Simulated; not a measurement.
# MoC (triplet): inputs that go wrong at distance Mo1–C2 = 5.708 Å, part 2 of 2

Gaussian basis; the settings change from run to run. The steps go on from the part before.

## (3) Input 2

The input, in.yaml:

```yaml
crystal:
  periodic: [false, false, false]
  atoms:
    - {symbol: Mo, position_ang: [0.000000, 0.000000, 0.000000]}
    - {symbol: C, position_ang: [0.000000, 0.000000, 5.708000]}
basis:
  gaussian: {orbitals: def2-SVP}
magnetization: {spin_polarized: true, initial_magnetization: 2}
correlation: {method: ccsd_t, electrons: outside_noble_gas}
scf: {lower_state_search: off}
frozen_core: true
```

The run is started by

```
dft run in.yaml --threads 1 --pin off --events-out ev --progress --plain --max-ram 2393MiB
```

The program printed:

```text
Error: YAML parse error: error: line 11 column 1: unknown field `frozen_core`, expected one of crystal, accuracy, basis, kpoints, hamiltonian, magnetization, projection, total_charge, correlation, batch, efield, external_charges, scf, relax, neb, saddle, md, ramp, phonons, dielectric, real_time, elastic, magnetic_configurations, gw, evaluate, workflow, output, checkpoint, execution
  --> <input>:11:1
   |
 9 | correlation: {method: ccsd_t, electrons: outside_noble_gas}
10 | scf: {lower_state_search: off}
11 | frozen_core: true
   | ^ unknown field `frozen_core`, expected one of crystal, accuracy, basis, kpoints, hamiltonian, magnetization, projection, total_charge, correlation, batch, efield, external_charges, scf, relax, neb, saddle, md, ramp, phonons, dielectric, real_time, elastic, magnetic_configurations, gw, evaluate, workflow, output, checkpoint, execution
```

It took 0.03 s on 1 thread of Arm Neoverse V1, shared host.

**Diagnosis.** The run was refused. The input holds a key that the program doesn't read here. To mend it, remove it or spell it as the reference does.

## (4) How the runs ended

This closing draws on all 2 parts.

| input | level | ended | cause | time |
| --- | --- | --- | --- | --- |
| 1 | BCCD(T) on UHF/def2-SVP | stopped by an error | the amplitudes diverged in cycle 298 | 30 s |
| 2 | CCSD(T) on UHF/def2-SVP | refused | the input holds a key that the program doesn't read here | 0.03 s |

1 stopped by an error, 1 refused.
